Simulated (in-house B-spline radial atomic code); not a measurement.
**Ac⁷¹⁺: excited configurations in jj coupling**

Aim: the energies of several excited configurations of Ac⁷¹⁺ above a reference configuration, each from its own self-consistent run.

The numbers are computed with in-house B-spline radial atomic code version 1 (Dirac-Hartree-Fock, average of configuration, Fermi nucleus, basis-set limit), except any that are marked as measured or tabulated.

### 1 The atom as given

| Quantity | Value |
| --- | --- |
| element | actinium (Z = 89) |
| charge | +71 |
| electrons | 18 |
| configuration | 1s2 2s2 2p6 3s2 3p6 |
| Hamiltonian | Dirac-Coulomb |
| nucleus | Fermi, rms radius 5.670 fm |

Settings of the run:

```ini
Z = 89
electrons = 18.0
configuration = 1s2 2s2 2p6 3s2 3p6
hamiltonian = dirac
method = hf
spin_polarised = False
nucleus = fermi
rms_radius = 5.669742287528599
mass_number = 227
atomic_mass = 227.027750594
speed_of_light = 137.035999084
```

From the earlier run of the reference: total energy -19769.060230 hartree. Levels, eight at most:

| orbital | occupation | energy (eV) | <r> (bohr) |
| --- | --- | --- | --- |
| 1s1/2 | 2 | -113534.8 | 0.01433 |
| 2s1/2 | 2 | -25837.4 | 0.05891 |
| 2p1/2 | 2 | -25123.8 | 0.04793 |
| 2p3/2 | 4 | -21815.4 | 0.05741 |
| 3s1/2 | 2 | -10149.9 | 0.1458 |
| 3p1/2 | 2 | -9859.00 | 0.1364 |
| 3p3/2 | 4 | -8986.27 | 0.1509 |

### 2 Configuration 1s2 2s2 2p6 3s2 3p-2 3p+3 7f-1

In configurations, a minus sign after the shell means j = l − 1/2 and a plus sign j = l + 1/2; the count of electrons follows.

Changes to the settings of step 1:

```diff
@@ -2,3 +2,3 @@
 electrons = 18.0
-configuration = 1s2 2s2 2p6 3s2 3p6
+configuration = 1s2 2s2 2p6 3s2 3p-2 3p+3 7f-1
 hamiltonian = dirac
```

From the run's result record (rounded, not every field):

```text
{
  "status": "converged",
  "iterations": 7,
  "energy [hartree]": {"total": -19492.7833595, "kinetic": 24485.6871467, "nuclear": -45566.696928, "coulomb": 1802.6747987, "exact_exchange": -214.448376803},
  "breit [hartree]": {"gaunt": 30.76044, "retardation": -2.867624, "frequency_dependence": -0.7752308},
  "qed [hartree]": {"self_energy": 29.09808, "uehling": -6.950713, "wichmann_kroll": 0.3557455},
  "recoil [hartree]": 0.03249053,
  "total_with_corrections [hartree]": -19443.1301695,
  "orbitals [hartree, bohr; first row names the columns]": [
    ["name", "occ", "eps", "<r>"],
    ["1s1/2", 2.0, -4179.532, 0.014328],
    ["2s1/2", 2.0, -955.50992, 0.058862],
    ["2p1/2", 2.0, -929.6272, 0.047882],
    ["2p3/2", 4.0, -807.62159, 0.05741],
    ["3s1/2", 2.0, -376.8975, 0.14534],
    ["3p1/2", 2.0, -366.75222, 0.13588],
    ["3p3/2", 3.0, -334.5035, 0.15023],
    ["7f5/2", 1.0, -53.922462, 0.91655]
  ],
  "sum_r [bohr^k]": {"-1": 512.0955, "1": 2.40149, "2": 1.15102},
  "energy_minus_base [hartree]": 276.276871,
  "energy_minus_base_with_corrections [hartree]": 275.820447
}
```

Wall time 0.21 s (1 thread, shared host).

energy_minus_base is the energy less that of the reference run.

### 3 1s2 2s2 2p6 3s2 3p-1 3p+4 6d-1

Changes to the settings of step 2:

```diff
@@ -2,3 +2,3 @@
 electrons = 18.0
-configuration = 1s2 2s2 2p6 3s2 3p-2 3p+3 7f-1
+configuration = 1s2 2s2 2p6 3s2 3p-1 3p+4 6d-1
 hamiltonian = dirac
```

Result record:

```text
{
  "status": "converged",
  "iterations": 7,
  "energy [hartree]": {"total": -19482.3202087, "kinetic": 24389.7641339, "nuclear": -45459.3612499, "coulomb": 1800.95135198, "exact_exchange": -213.674444619},
  "breit [hartree]": {"gaunt": 30.50246, "retardation": -2.877467, "frequency_dependence": -0.8323967},
  "qed [hartree]": {"self_energy": 29.10028, "uehling": -6.932959, "wichmann_kroll": 0.3546962},
  "recoil [hartree]": 0.03274622,
  "total_with_corrections [hartree]": -19432.9728529,
  "orbitals [hartree, bohr; first row names the columns]": [
    ["name", "occ", "eps", "<r>"],
    ["1s1/2", 2.0, -4180.2683, 0.014327],
    ["2s1/2", 2.0, -955.62732, 0.058848],
    ["2p1/2", 2.0, -929.36187, 0.047929],
    ["2p3/2", 4.0, -807.89635, 0.057345],
    ["3s1/2", 2.0, -376.75205, 0.14532],
    ["3p1/2", 1.0, -366.94045, 0.13576],
    ["3p3/2", 4.0, -334.2452, 0.15023],
    ["6d3/2", 1.0, -75.517453, 0.67246]
  ],
  "sum_r [bohr^k]": {"-1": 510.8893, "1": 2.171379, "2": 0.7163332},
  "energy_minus_base [hartree]": 286.740021,
  "energy_minus_base_with_corrections [hartree]": 285.977763
}
```

It took 0.2 s on 1 thread, shared host.

### 4 1s2 2s2 2p6 3s1 3p6 7f-1

Changes to the settings of step 3:

```diff
@@ -2,3 +2,3 @@
 electrons = 18.0
-configuration = 1s2 2s2 2p6 3s2 3p-1 3p+4 6d-1
+configuration = 1s2 2s2 2p6 3s1 3p6 7f-1
 hamiltonian = dirac
```

Result record:

```text
{
  "status": "converged",
  "iterations": 7,
  "energy [hartree]": {"total": -19450.0248759, "kinetic": 24349.6895558, "nuclear": -45387.3902518, "coulomb": 1799.93034466, "exact_exchange": -212.254524603},
  "breit [hartree]": {"gaunt": 30.78649, "retardation": -2.906118, "frequency_dependence": -0.8273445},
  "qed [hartree]": {"self_energy": 28.67742, "uehling": -6.834699, "wichmann_kroll": 0.3501456},
  "recoil [hartree]": 0.03202745,
  "total_with_corrections [hartree]": -19400.7469528,
  "orbitals [hartree, bohr; first row names the columns]": [
    ["name", "occ", "eps", "<r>"],
    ["1s1/2", 2.0, -4179.7881, 0.014329],
    ["2s1/2", 2.0, -955.40057, 0.058907],
    ["2p1/2", 2.0, -929.68767, 0.047885],
    ["2p3/2", 4.0, -807.86295, 0.057357],
    ["3s1/2", 1.0, -377.65817, 0.14525],
    ["3p1/2", 2.0, -366.50368, 0.13586],
    ["3p3/2", 4.0, -334.13825, 0.15031],
    ["7f5/2", 1.0, -53.926098, 0.91649]
  ],
  "sum_r [bohr^k]": {"-1": 510.0788, "1": 2.406376, "2": 1.15281},
  "energy_minus_base [hartree]": 319.035354,
  "energy_minus_base_with_corrections [hartree]": 318.203664
}
```

Wall time 0.2 s (1 thread, shared host).

### 5 Configuration 1s2 2s2 2p6 3s2 3p-1 3p+4 5d+1

Changes to the settings of step 4:

```diff
@@ -2,3 +2,3 @@
 electrons = 18.0
-configuration = 1s2 2s2 2p6 3s1 3p6 7f-1
+configuration = 1s2 2s2 2p6 3s2 3p-1 3p+4 5d+1
 hamiltonian = dirac
```

Result record:

```text
{
  "status": "converged",
  "iterations": 7,
  "energy [hartree]": {"total": -19515.1250303, "kinetic": 24421.4368487, "nuclear": -45537.6696085, "coulomb": 1814.96139339, "exact_exchange": -213.853663876},
  "breit [hartree]": {"gaunt": 30.50902, "retardation": -2.883929, "frequency_dependence": -0.8332865},
  "qed [hartree]": {"self_energy": 29.10232, "uehling": -6.932754, "wichmann_kroll": 0.3546858},
  "recoil [hartree]": 0.03275566,
  "total_with_corrections [hartree]": -19465.7762227,
  "orbitals [hartree, bohr; first row names the columns]": [
    ["name", "occ", "eps", "<r>"],
    ["1s1/2", 2.0, -4179.3836, 0.014327],
    ["2s1/2", 2.0, -954.76827, 0.05885],
    ["2p1/2", 2.0, -928.46127, 0.047931],
    ["2p3/2", 4.0, -807.05697, 0.057348],
    ["3s1/2", 2.0, -376.00674, 0.14536],
    ["3p1/2", 1.0, -366.17524, 0.13579],
    ["3p3/2", 4.0, -333.51283, 0.15028],
    ["5d5/2", 1.0, -108.32306, 0.45623]
  ],
  "sum_r [bohr^k]": {"-1": 511.7691, "1": 1.95545, "2": 0.4419169},
  "energy_minus_base [hartree]": 253.9352,
  "energy_minus_base_with_corrections [hartree]": 253.174394
}
```

It took 0.19 s on 1 thread, shared host.

### 6 Run with 1s2 2s2 2p6 3s2 3p-2 3p+3 7s1

Changes to the settings of step 5:

```diff
@@ -2,3 +2,3 @@
 electrons = 18.0
-configuration = 1s2 2s2 2p6 3s2 3p-1 3p+4 5d+1
+configuration = 1s2 2s2 2p6 3s2 3p-2 3p+3 7s1
 hamiltonian = dirac
```

Result record:

```text
{
  "status": "converged",
  "iterations": 7,
  "energy [hartree]": {"total": -19497.7148566, "kinetic": 24497.5754891, "nuclear": -45583.1483206, "coulomb": 1802.4035174, "exact_exchange": -214.545542446},
  "breit [hartree]": {"gaunt": 30.78829, "retardation": -2.871741, "frequency_dependence": -0.7749373},
  "qed [hartree]": {"self_energy": 29.12928, "uehling": -6.957995, "wichmann_kroll": 0.3560984},
  "recoil [hartree]": 0.03249358,
  "total_with_corrections [hartree]": -19448.0133676,
  "orbitals [hartree, bohr; first row names the columns]": [
    ["name", "occ", "eps", "<r>"],
    ["1s1/2", 2.0, -4179.4728, 0.014329],
    ["2s1/2", 2.0, -955.54096, 0.058863],
    ["2p1/2", 2.0, -929.63276, 0.047884],
    ["2p3/2", 4.0, -807.6418, 0.057412],
    ["3s1/2", 2.0, -376.95341, 0.14534],
    ["3p1/2", 2.0, -366.79252, 0.13588],
    ["3p3/2", 3.0, -334.55024, 0.15023],
    ["7s1/2", 1.0, -58.853949, 0.91671]
  ],
  "sum_r [bohr^k]": {"-1": 512.2805, "1": 2.401632, "2": 1.139363},
  "energy_minus_base [hartree]": 271.345373,
  "energy_minus_base_with_corrections [hartree]": 270.937249
}
```

It took 0.16 s on 1 thread, shared host.

### 7 Energies above the reference

| net move | configuration | energy above the reference (eV) | with Breit, QED, recoil (eV) | largest <r> (bohr) |
| --- | --- | --- | --- | --- |
| 3p1/2 → 5d5/2 | 1s2 2s2 2p6 3s2 3p-1 3p+4 5d+1 | 6909.93 | 6889.23 | 0.456 |
| 3p3/2 → 7s | 1s2 2s2 2p6 3s2 3p-2 3p+3 7s1 | 7383.68 | 7372.58 | 0.917 |
| 3p3/2 → 7f5/2 | 1s2 2s2 2p6 3s2 3p-2 3p+3 7f-1 | 7517.88 | 7505.46 | 0.917 |
| 3p1/2 → 6d3/2 | 1s2 2s2 2p6 3s2 3p-1 3p+4 6d-1 | 7802.59 | 7781.85 | 0.672 |
| 3s → 7f5/2 | 1s2 2s2 2p6 3s1 3p6 7f-1 | 8681.39 | 8658.76 | 0.916 |

**Reading.** The lowest of them is 3p1/2 → 5d5/2 at 6909.93 eV and the highest 3s → 7f5/2 at 8681.39 eV. These are averages over configurations, without correlation, not spectroscopic levels.
